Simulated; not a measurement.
# HfH2: a Hf atom hops into a vacancy

One Hf atom is taken out of a 2×2×2 supercell of HfH2. How high is the barrier for its neighbour Hf5, 3.26 Å away, to move into the hole? The program relaxes both ends, then the band.

Program: an electronic-structure code. Level of theory: DFT PBE, plane waves, PAW, scalar-relativistic, no spin polarisation. These are calculated values, not measurements.

### 1 The system as given

The cell holds 23 atoms (H16Hf7): a = 6.573 Å, b = 6.573 Å, c = 6.573 Å, α = 116.11°, β = 116.11°, γ = 96.88°.

The empty site lies at (0.00, 0.00, -0.02) Å, and Hf5 starts at (1.70, 1.75, -2.17) Å. All atoms were shaken by about 0.02 Å to break the symmetry.

The coordinates stand in the first input below.

### 2 Relaxing the ends and the band

crystal.atoms is the first end and neb.final_atoms the second, which differs in Hf5 alone.

The input, input.yaml:

```yaml
crystal:
  lattice:
    - [-3.477876, 3.477876, 4.360844]
    - [3.477876, -3.477876, 4.360844]
    - [3.477876, 3.477876, -4.360844]
  atoms:
    - { symbol: H, position: [0.37052138, 0.12611297, 0.24515282] }
    - { symbol: H, position: [0.12645944, 0.37681614, 0.25362485] }
    - { symbol: H, position: [0.37688937, 0.12731575, 0.75060664] }
    - { symbol: H, position: [0.12679696, 0.37449103, 0.75037045] }
    - { symbol: Hf, position: [0.0033436, -0.00444422, 0.49671429] }
    - { symbol: H, position: [0.37178456, 0.62842615, 0.2447342] }
    - { symbol: H, position: [0.12665551, 0.88042942, 0.25371716] }
    - { symbol: Hf, position: [0.00538295, 0.50490063, 0.00232205] }
    - { symbol: H, position: [0.37370732, 0.62107746, 0.74747803] }
    - { symbol: H, position: [0.127505, 0.87381558, 0.75050435] }
    - { symbol: Hf, position: [-0.00838794, 0.49549781, 0.49185625] }
    - { symbol: H, position: [0.88118161, 0.12080858, 0.2498418] }
    - { symbol: H, position: [0.62635353, 0.37409177, 0.24986468] }
    - { symbol: Hf, position: [0.50221786, 0.00120591, 0.00012793] }
    - { symbol: H, position: [0.87339822, 0.12828884, 0.75147306] }
    - { symbol: H, position: [0.61714556, 0.37565911, 0.75081454] }
    - { symbol: Hf, position: [0.50721967, 0.00382748, 0.5052702] }
    - { symbol: H, position: [0.87381213, 0.62524644, 0.249446] }
    - { symbol: H, position: [0.62453697, 0.87728958, 0.25196592] }
    - { symbol: Hf, position: [0.50498102, 0.50354406, 0.00930497] }
    - { symbol: H, position: [0.87481326, 0.62471684, 0.75309541] }
    - { symbol: H, position: [0.62376296, 0.87741937, 0.74558287] }
    - { symbol: Hf, position: [0.50128256, 0.49837701, 0.50047982] }
kpoints:
  mp_grid: { grid: [3, 3, 3] }
magnetization:
  spin_polarized: false
scf:
  occupations: { method: cold, width: 0.15 }
hamiltonian:
  pseudopotentials: { kind: paw }
  xc: pbe
basis:
  ecutwfc: 420
neb:
  images: 3
  relax_end_points: true
  climbing: true
  f_tol: 0.05
  max_iterations: 40
  order_check: false
  final_atoms:
    - { symbol: H, position: [0.37052138, 0.12611297, 0.24515282] }
    - { symbol: H, position: [0.12645944, 0.37681614, 0.25362485] }
    - { symbol: H, position: [0.37688937, 0.12731575, 0.75060664] }
    - { symbol: H, position: [0.12679696, 0.37449103, 0.75037045] }
    - { symbol: Hf, position: [-0.0027629, -0.00257228, -0.00100352] }
    - { symbol: H, position: [0.37178456, 0.62842615, 0.2447342] }
    - { symbol: H, position: [0.12665551, 0.88042942, 0.25371716] }
    - { symbol: Hf, position: [0.00538295, 0.50490063, 0.00232205] }
    - { symbol: H, position: [0.37370732, 0.62107746, 0.74747803] }
    - { symbol: H, position: [0.127505, 0.87381558, 0.75050435] }
    - { symbol: Hf, position: [-0.00838794, 0.49549781, 0.49185625] }
    - { symbol: H, position: [0.88118161, 0.12080858, 0.2498418] }
    - { symbol: H, position: [0.62635353, 0.37409177, 0.24986468] }
    - { symbol: Hf, position: [0.50221786, 0.00120591, 0.00012793] }
    - { symbol: H, position: [0.87339822, 0.12828884, 0.75147306] }
    - { symbol: H, position: [0.61714556, 0.37565911, 0.75081454] }
    - { symbol: Hf, position: [0.50721967, 0.00382748, 0.5052702] }
    - { symbol: H, position: [0.87381213, 0.62524644, 0.249446] }
    - { symbol: H, position: [0.62453697, 0.87728958, 0.25196592] }
    - { symbol: Hf, position: [0.50498102, 0.50354406, 0.00930497] }
    - { symbol: H, position: [0.87481326, 0.62471684, 0.75309541] }
    - { symbol: H, position: [0.62376296, 0.87741937, 0.74558287] }
    - { symbol: Hf, position: [0.50128256, 0.49837701, 0.50047982] }
```

Command:

```sh
dft run input.yaml --threads 4 --pin off --max-ram 8192MiB --backend cpu --events-out ev --progress --plain --runs-dir out
```

What does the calculation give? Wanted: relaxation of the ends; barrier forwards; barrier backwards; second end relative to first; highest image.

The runs gave:

| quantity | value |
| --- | --- |
| relaxation of the ends | 0.112 eV lower, moves up to 0.07 Å; 0.107 eV lower, moves up to 0.07 Å |
| barrier forwards | 2.937 eV |
| barrier backwards | 2.937 eV |
| second end relative to first | 0.000 eV |
| highest image | 2 of 0 to 4, climbing |
| band iterations | 8 |

What this shows: The barrier from the first end is 2.94 eV, 114 times kT at 300 K; with a typical attempt rate of 10^13 per second that is roughly 10^-36 events a second. Both ends agree in energy to 1 meV; they were built as equivalent. The input switches the test of curvatures off, so the top was not shown to be a first-order saddle. The top still moved by 5 meV in the last iteration, which bounds the digits to trust. In 23 atoms the vacancy feels its images, and neither cell size nor mesh was tested.

Run time: the run behind this (23 atoms in its input) took 4.1 min (wall time) on 4 threads of Intel Xeon 6975P-C (Granite Rapids), with a peak memory of 1.8 GiB. The host was shared with other jobs. The program was a development build.
